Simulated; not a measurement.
# P3W: one candidate structure, part 2 of 3

Where does P3W go from the start given, BiF3 (D0_3) type (Fm-3m, No. 225)?

DFT PBE, scalar-relativistic, plane waves, PAW. Earlier steps stand in the parts before.

### 4 Rough relaxation on the coarse mesh (candidate A)

Contents of input.yaml:

```yaml
crystal:
  lattice:
    - [0.0, 3.0154897413, 3.0154897413]
    - [3.0154897413, 0.0, 3.0154897413]
    - [3.0154897413, 3.0154897413, 0.0]
  atoms:
    - { symbol: P, position: [0.5, 0.5, 0.5] }
    - { symbol: P, position: [0.25, 0.25, 0.25] }
    - { symbol: P, position: [0.75, 0.75, 0.75] }
    - { symbol: W, position: [0.0, 0.0, 0.0] }
basis:
  ecutwfc: 420
kpoints:
  mp_grid: { grid: [6, 6, 6] }
hamiltonian:
  xc: pbe
scf:
  occupations: { method: gaussian, width: 0.1 }
  lower_state_search: "off"
output:
  forces: true
  stress: true
  eigenvalues: true
relax:
  adjacent_minimum: "off"
  f_tol: 0.04
  max_steps: 70
  cell: { stress_tol: 0.4 }
```

Run with:

```bash
> dft run input.yaml --threads 1 --pin off --max-ram 2560MiB --backend cpu --events-out ev --progress --plain --runs-dir out
```

Output:

```text
Warning: RAYON_NUM_THREADS=1 ignored (pool sized by the plan → 1); use --threads N
Engine: dft, x86_64-unknown-linux-gnu
Pseudopotentials: kind: paw
Pseudopotential: P, paw, valence charge 5, recommended cutoff 420 eV (normal), P.paw
Pseudopotential: W, paw, valence charge 14, recommended cutoff 420 eV (normal), W.paw
Functional definition: PBE
  parameter kappa = 0.804
  parameter beta = 0.06672455060314922
  exchange = pbe_x(kappa = kappa, mu = beta*pi^2/3)
  correlation = pbe_c(beta = beta)
Crystal: 4 atoms, lattice volume = 54.841 Å³
Basis set: ecut = 420 eV, 1067 PW (Γ), exchange–correlation on 60×60×60 points (8 copies of the dense FFT grid, shifted against one another)
Bands: 19, of which v1, the nominal top of the filled ones, is band 15 counted from 1 (14 counted from 0)
Symmetry: 48 space group operations
Space group: Fm-3m (ITA 225), of the structure as read, at distance tolerance 3.8e-5 Å
k-points: 16 of 216
Non-local potential: P, projectors of the file, l = 0: 2, l = 1: 2, l = 2: 2
Non-local potential: W, projectors of the file, l = 0: 3, l = 1: 2, l = 2: 2, l = 3: 1
PAW form: soft (Blöchl's): semilocal exchange-correlation on the pseudo side does not see the compensation charge
PAW one-centre angular grid: P, 110 points (default); XC on 64 Gauss nodes
PAW one-centre angular grid: W, 590 points (default); XC on 64 Gauss nodes
Initial density: superposition of atomic densities (neutral atoms: chi_scale 0, normalization atom), corrected by the library's trained network
Initial wavefunctions: pseudopotential atomic-orbital guess
Functional: x = pbe(κ = 0.804, μ = 0.2195149727645171), c = pbe(β = 0.06672455060314922)
SCF iter   1: F=—  HF=-12650.148361 eV  |F-HF|=—  |Δ(HF+E_count)|=         —  Δρ=4.79e-3  dr2=1.46e-2  ethr=1.77e-3  ⟨swp⟩=5.1  Hψ=1585  notcnv=0
preconditioner: auto → none  [insulator: Δε(μ)=0.325 eV  Ē_g=7.948 eV  σ=0.100 eV  W_gap=0.67  n_scr=14 (ndim 8)  ℏωp=23.0 eV  f_vac=0.000  D(μ)=1.91/eV (n_scr^D=14)  ε∞_Penn≈9.4]
SCF iter   2: F=—  HF=-12650.147607 eV  |F-HF|=—  |Δ(HF+E_count)|=   7.54e-4  Δρ=2.19e-3  dr2=2.08e-3  ethr=5.03e-5  ⟨swp⟩=1.1  Hψ=433  notcnv=0
SCF iter   3: F=—  HF=-12650.147850 eV  |F-HF|=—  |Δ(HF+E_count)|=   2.43e-4  Δρ=2.64e-4  dr2=1.52e-5  ethr=7.19e-6  ⟨swp⟩=2.2  Hψ=365  notcnv=0
SCF iter   4: F=—  HF=-12650.147860 eV  |F-HF|=—  |Δ(HF+E_count)|=   1.01e-5  Δρ=3.61e-5  dr2=3.90e-7  ethr=5.24e-8  ⟨swp⟩=2.2  Hψ=442  notcnv=0
iter 5 did not close the SCF: its close was put off for the readings that it lacked (scf_convergence_deferred on its scf_iter line)
SCF iter   5: F=-12650.147860 eV  HF=-12650.147860 eV  |F-HF|=1.90e-9  |Δ(HF+E_count)|=   1.45e-7  Δρ=5.20e-6  dr2=4.99e-9  ethr=1.34e-9  ⟨swp⟩=2.0  Hψ=430  notcnv=0
SCF iter   6: F=-12650.147860 eV  HF=-12650.147860 eV  |F-HF|=1.27e-11  |Δ(HF+E_count)|=   3.41e-9  Δρ=5.04e-7  dr2=4.27e-11  ethr=1.72e-11  ⟨swp⟩=3.2  Hψ=1157  notcnv=0
SCF 1 converged in 6 iterations: F = -12650.147860 eV  dr2 = 4.27e-11
relax step   1: F+E_penalty+E_count = -12650.14786005 eV  Δ(F+E_penalty+E_count) = +0.000e0 eV  max|allowed force component| = 2.313e-18 eV/Å  Δτ_max = 0.0000 Å  P = +2.557 GPa  Ω = 54.841 Å³  (6 SCF iters, dr2 threshold 1.00e-7 eV, accepted)
Crystal: 4 atoms, lattice volume = 55.789 Å³
Initial density: handed on by an earlier stage of this run
Initial wavefunctions: those handed on with the density
iter 1 solved again at ethr=3.63e-6 eV; its pass at ethr=3.10e-3 eV (dr2=1.05e-3 eV) is discarded
SCF iter   1: F=—  HF=-12650.153756 eV  |F-HF|=—  |Δ(HF+E_count)|=         —  Δρ=9.23e-4  dr2=1.02e-3  ethr=3.63e-6  ⟨swp⟩=1.8  Hψ=1693  notcnv=0
preconditioner: auto → none  [insulator: Δε(μ)=0.362 eV  Ē_g=7.825 eV  σ=0.100 eV  W_gap=0.71  n_scr=14 (ndim 8)  ℏωp=22.8 eV  f_vac=0.000  D(μ)=1.95/eV (n_scr^D=14)  ε∞_Penn≈9.5]
SCF iter   2: F=—  HF=-12650.153583 eV  |F-HF|=—  |Δ(HF+E_count)|=   1.73e-4  Δρ=2.90e-4  dr2=6.89e-5  ethr=3.53e-6  ⟨swp⟩=2.0  Hψ=340  notcnv=0
SCF iter   3: F=—  HF=-12650.153564 eV  |F-HF|=—  |Δ(HF+E_count)|=   1.86e-5  Δρ=5.87e-5  dr2=8.38e-7  ethr=2.38e-7  ⟨swp⟩=2.1  Hψ=364  notcnv=0
iter 4 did not close the SCF: its close was put off for the readings that it lacked (scf_convergence_deferred on its scf_iter line)
SCF iter   4: F=-12650.153564 eV  HF=-12650.153564 eV  |F-HF|=8.62e-8  |Δ(HF+E_count)|=   6.84e-8  Δρ=8.71e-6  dr2=9.56e-8  ethr=2.89e-9  ⟨swp⟩=2.1  Hψ=447  notcnv=0
iter 5 did not close the SCF: its close was put off for the readings that it lacked (scf_convergence_deferred on its scf_iter line)
SCF iter   5: F=-12650.153564 eV  HF=-12650.153564 eV  |F-HF|=1.62e-9  |Δ(HF+E_count)|=   1.49e-8  Δρ=1.24e-6  dr2=1.90e-9  ethr=3.30e-10  ⟨swp⟩=2.2  Hψ=393  notcnv=0
SCF iter   6: F=-12650.153564 eV  HF=-12650.153564 eV  |F-HF|=1.82e-12  |Δ(HF+E_count)|=  4.62e-10  Δρ=1.91e-7  dr2=1.30e-11  ethr=6.55e-12  ⟨swp⟩=1.4  Hψ=793  notcnv=0
SCF 2 converged in 6 iterations: F = -12650.153564 eV  dr2 = 1.30e-11
relax step   2: F+E_penalty+E_count = -12650.15356415 eV  Δ(F+E_penalty+E_count) = -5.704e-3 eV  max|allowed force component| = 1.203e-16 eV/Å  Δτ_max = 0.0000 Å  P = -0.500 GPa  Ω = 55.789 Å³  energy of the carried Pulay correction = -2.468e-4 eV  (6 SCF iters, dr2 threshold 4.00e-7 eV, accepted)
Crystal: 4 atoms, lattice volume = 55.632 Å³
iter 1 solved again at ethr=9.71e-8 eV; its pass at ethr=3.10e-3 eV (dr2=2.82e-5 eV) is discarded
SCF iter   1: F=—  HF=-12650.153863 eV  |F-HF|=—  |Δ(HF+E_count)|=         —  Δρ=1.50e-4  dr2=2.69e-5  ethr=9.71e-8  ⟨swp⟩=2.1  Hψ=1665  notcnv=0
preconditioner: auto → none  [insulator: Δε(μ)=0.369 eV  Ē_g=7.841 eV  σ=0.100 eV  W_gap=0.70  n_scr=14 (ndim 8)  ℏωp=22.8 eV  f_vac=0.000  D(μ)=1.95/eV (n_scr^D=14)  ε∞_Penn≈9.5]
SCF iter   2: F=—  HF=-12650.153857 eV  |F-HF|=—  |Δ(HF+E_count)|=   5.32e-6  Δρ=4.72e-5  dr2=1.81e-6  ethr=9.28e-8  ⟨swp⟩=2.0  Hψ=347  notcnv=0
iter 3 did not close the SCF: its close was put off for the readings that it lacked (scf_convergence_deferred on its scf_iter line)
SCF iter   3: F=-12650.153857 eV  HF=-12650.153857 eV  |F-HF|=4.03e-9  |Δ(HF+E_count)|=   4.12e-7  Δρ=9.63e-6  dr2=2.42e-8  ethr=6.23e-9  ⟨swp⟩=2.1  Hψ=347  notcnv=0
iter 4 did not close the SCF: its close was put off for the readings that it lacked (scf_convergence_deferred on its scf_iter line)
SCF iter   4: F=-12650.153857 eV  HF=-12650.153857 eV  |F-HF|=2.71e-9  |Δ(HF+E_count)|=  4.57e-10  Δρ=1.51e-6  dr2=3.01e-9  ethr=8.35e-11  ⟨swp⟩=2.0  Hψ=420  notcnv=0
iter 5 did not close the SCF: its close was put off for the readings that it lacked (scf_convergence_deferred on its scf_iter line)
SCF iter   5: F=-12650.153857 eV  HF=-12650.153857 eV  |F-HF|=4.18e-11  |Δ(HF+E_count)|=  4.64e-10  Δρ=1.83e-7  dr2=4.31e-11  ethr=1.04e-11  ⟨swp⟩=2.2  Hψ=401  notcnv=0
SCF iter   6: F=-12650.153857 eV  HF=-12650.153857 eV  |F-HF|=5.46e-12  |Δ(HF+E_count)|=  1.46e-11  Δρ=3.60e-8  dr2=6.78e-13  ethr=1.00e-12  ⟨swp⟩=1.0  Hψ=672  notcnv=0
SCF 3 converged in 6 iterations: F = -12650.153857 eV  dr2 = 6.78e-13
relax step   3: F+E_penalty+E_count = -12650.15385683 eV  Δ(F+E_penalty+E_count) = -2.927e-4 eV  max|allowed force component| = 1.619e-16 eV/Å  Δτ_max = 0.0000 Å  P = -0.012 GPa  Ω = 55.632 Å³  energy of the carried Pulay correction = -2.061e-4 eV  (6 SCF iters, dr2 threshold 4.00e-7 eV, accepted)
Initial wavefunctions: pseudopotential atomic-orbital guess (no wavefunctions were taken with the density)
iter 1 solved again at ethr=2.03e-8 eV; its pass at ethr=3.10e-3 eV (dr2=5.90e-6 eV) is discarded
SCF iter   1: F=—  HF=-12650.154062 eV  |F-HF|=—  |Δ(HF+E_count)|=         —  Δρ=4.05e-5  dr2=5.12e-8  ethr=2.03e-8  ⟨swp⟩=3.4  Hψ=2521  notcnv=0
preconditioner: auto → none  [insulator: Δε(μ)=0.367 eV  Ē_g=7.841 eV  σ=0.100 eV  W_gap=0.70  n_scr=14 (ndim 8)  ℏωp=22.8 eV  f_vac=0.000  D(μ)=1.95/eV (n_scr^D=14)  ε∞_Penn≈9.5]
SCF iter   2: F=—  HF=-12650.154063 eV  |F-HF|=—  |Δ(HF+E_count)|=   3.99e-7  Δρ=2.02e-5  dr2=1.18e-8  ethr=1.77e-10  ⟨swp⟩=2.5  Hψ=517  notcnv=0
iter 3 did not close the SCF: its close was put off for the readings that it lacked (scf_convergence_deferred on its scf_iter line)
SCF iter   3: F=-12650.154063 eV  HF=-12650.154063 eV  |F-HF|=3.11e-10  |Δ(HF+E_count)|=   3.47e-7  Δρ=8.20e-7  dr2=1.72e-10  ethr=4.06e-11  ⟨swp⟩=2.9  Hψ=537  notcnv=0
iter 4 did not close the SCF: its close was put off for the readings that it lacked (scf_convergence_deferred on its scf_iter line)
SCF iter   4: F=-12650.154063 eV  HF=-12650.154063 eV  |F-HF|=3.64e-12  |Δ(HF+E_count)|=  3.97e-10  Δρ=1.79e-7  dr2=5.02e-12  ethr=1.00e-12  ⟨swp⟩=1.8  Hψ=360  notcnv=0
iter 5 did not close the SCF: its close was put off for the readings that it lacked (scf_convergence_deferred on its scf_iter line)
SCF iter   5: F=-12650.154063 eV  HF=-12650.154063 eV  |F-HF|=1.82e-12  |Δ(HF+E_count)|=  9.09e-12  Δρ=8.65e-9  dr2=3.82e-14  ethr=1.00e-12  ⟨swp⟩=1.0  Hψ=304  notcnv=0
iter 6 did not close the SCF: its close was put off for the readings that it lacked (scf_convergence_deferred on its scf_iter line)
SCF iter   6: F=-12650.154063 eV  HF=-12650.154063 eV  |F-HF|=1.82e-12  |Δ(HF+E_count)|=  3.64e-12  Δρ=2.07e-9  dr2=1.76e-15  ethr=1.00e-12  ⟨swp⟩=1.0  Hψ=304  notcnv=0
SCF iter   7: F=-12650.154063 eV  HF=-12650.154063 eV  |F-HF|=3.64e-12  |Δ(HF+E_count)|=  1.82e-12  Δρ=2.75e-10  dr2=1.17e-17  ethr=1.00e-12  ⟨swp⟩=1.0  Hψ=672  notcnv=0
SCF 4 converged in 7 iterations: F = -12650.154063 eV  dr2 = 1.17e-17
relax step   4: F+E_penalty+E_count = -12650.15406308 eV  Δ(F+E_penalty+E_count) = -2.063e-4 eV  max|allowed force component| = 1.434e-16 eV/Å  Δτ_max = 0.0000 Å  P = -0.007 GPa  Ω = 55.632 Å³  stress off target by 6.66e-3 GPa  SCF on the basis re-selected at this cell (its energy is not comparable with the rows above)  (7 SCF iters)
basis re-selected at this cell: Δ(F+E_penalty+E_count) = -2.063e-4 eV, ΔP = +0.005 GPa vs the last step (what re-selecting the basis moved, of the pressure what is left beyond the Pulay correction that the steps carried, after the strain that the cell walked since its last selection, with what the two solves' SCF thresholds leave and, on support functions, any second-order correction that the steps lacked; it is no measure of the basis error at this ecutwfc). This SCF's stress stands 6.66e-3 GPa from its target on what of the cell is left free (relax.cell.stress_tol is 4.00e-1 GPa) and its largest allowed force component is 1.43e-16 eV/Å (relax.f_tol is 4.00e-2 eV/Å): within both
SCF converged after 7 iterations
Free energy (F): -12650.154063 eV
Harris-Foulkes:  -12650.154063 eV  (|F-HF|=3.64e-12)
Internal energy: -12650.144333 eV  (E = F + TS)
E sigma→0 (E₀):  -12650.149198 eV
Entropy (-TS):   -0.009730 eV (-2.433 meV/atom)
Fermi energy:    14.979353 eV
--- Per-component energies (eV) ---
  E_band       = -53.209215
  E_kinetic    = 664.917846
  E_local      = -968.815211  (includes V_loc(G=0)·N_el)
  E_nonlocal   = 100.969261
  E_hartree    = 360.753580
  E_xc         = -453.474985
  E_vxc        = -424.304907  (∫ρ·V_xc dr)
  E_paw        = -10270.191449  (= ΣΔE_a)
  E_vpaw       = -147.483311  (= ΣTr[D̂ρ^β])
  E_aug_tail   = -0.000052  (compensation charges beyond the density's cutoff)
  E_ewald      = -2084.303322
  E_smearing   = -0.009730  (= −TS)
  E_closure    = -0.000000  (closes the sum)
  Σ components = -12650.154063   (vs F -12650.154063, Δ=0.00e0)
--- Forces (eV/Å), atoms counted from 1 ---
  atom   1  P      0.00000000    -0.00000000    -0.00000000
  atom   2  P     -0.00000000     0.00000000     0.00000000
  atom   3  P      0.00000000    -0.00000000    -0.00000000
  atom   4  W     -0.00000000     0.00000000     0.00000000
  max |Σ_I F_I| component: 1.85e-17 eV/Å
--- Stress (GPa, compression-positive) ---
       -0.006659      -0.000000      -0.000000
        0.000000      -0.006659      -0.000000
       -0.000000      -0.000000      -0.006659
  P = ⅓ Tr σ = -0.0067 GPa (-0.067 kbar)
--- Band table (eV; the first three rows and the last of 16) ---
  k-point 0: bands = ["-58.7130", "-22.9701", "-22.9701", "-22.9701", "-0.5931", "7.5313", "9.3194", "9.3194", "9.3194", "9.5273", "11.5369", "11.5369", "11.5369", "13.3612", "13.3612", "16.4387", "16.4387", "16.4387", "19.6724"]
  k-point 1: bands = ["-58.7130", "-22.9751", "-22.9708", "-22.9708", "-0.2541", "6.2180", "8.2685", "9.2689", "9.2689", "10.7394", "11.1798", "11.1798", "13.6977", "14.4012", "14.4012", "14.6670", "15.9855", "15.9855", "19.9219"]
  k-point 2: bands = ["-58.7129", "-22.9851", "-22.9723", "-22.9723", "0.7118", "4.2132", "7.4893", "8.9682", "8.9682", "11.4987", "11.4987", "11.7634", "13.9674", "14.3807", "14.3807", "16.6724", "16.6724", "16.9648", "20.1764"]
  k-point 15: bands = ["-58.7128", "-22.9865", "-22.9804", "-22.9775", "3.0626", "3.3800", "4.0960", "7.2537", "9.6010", "11.9520", "12.1985", "13.3223", "14.2870", "15.5329", "16.1755", "16.7074", "16.7616", "18.1449", "19.2976"]
--- Relaxed structure (3 steps of the walk, 3 accepted, 1 SCFs on fresh bases) ---
  F+E_penalty+E_count = -12650.15406308 eV   max|allowed force component| = 1.434e-16 eV/Å   (the final SCF, on the basis selected at the relaxed cell)
  cell:  # Å, volume = 55.6316 Å³
    - [8.279979553455334e-35, 3.029914883013192, 3.029914883013192]
    - [3.029914883013192, 1.7833802115134566e-34, 3.029914883013192]
    - [3.029914883013192, 3.029914883013192, -1.9107645123358462e-35]
  atoms:
    - { symbol: P, position: [0.49999999999999994, 0.49999999999999994, 0.49999999999999994] }
    - { symbol: P, position: [0.24999999999999997, 0.24999999999999997, 0.24999999999999997] }
    - { symbol: P, position: [0.75, 0.75, 0.75] }
    - { symbol: W, position: [2.519319555310628e-35, -3.866533051281749e-35, -2.786373101662058e-35] }
```

Wall time 2.5 s (1 thread of Intel Xeon 6975P-C (Granite Rapids), shared host); peak memory 0.38 GiB.

Step by step:

| step | E - E(step 1) (eV/cell) | largest force component (eV/Å) | pressure (GPa) | volume (Å³) |
| --- | --- | --- | --- | --- |
| 1 | 0.0000 | 0.0000 | 2.56 | 54.84 |
| 2 | -0.0057 | 0.0000 | -0.50 | 55.79 |
| 3 | -0.0060 | 0.0000 | -0.01 | 55.63 |
| 4 | -0.0062 | 0.0000 | -0.01 | 55.63 |

Step 1 is the start. Step 4 repeats the geometry before it on a plane-wave basis chosen anew for that cell, so its energy need not be comparable with the rows above.

Lengths and angles in the start's conventional setting:

|  | before | after | change |
| --- | --- | --- | --- |
| a (Å) | 6.031 | 6.060 | +0.5 % |
| b (Å) | 6.031 | 6.060 | +0.5 % |
| c (Å) | 6.031 | 6.060 | +0.5 % |
| volume (Å³/atom) | 13.71 | 13.91 | +1.4 % |
| shortest distance (Å) | 2.611 | 2.624 | +0.5 % |
| space group (0.01 Å) | Fm-3m | Fm-3m | same |

Forces and stress were held to the start's 48 operations: a distortion of lower symmetry was not tested.

(Continued in part 3 of 3.)
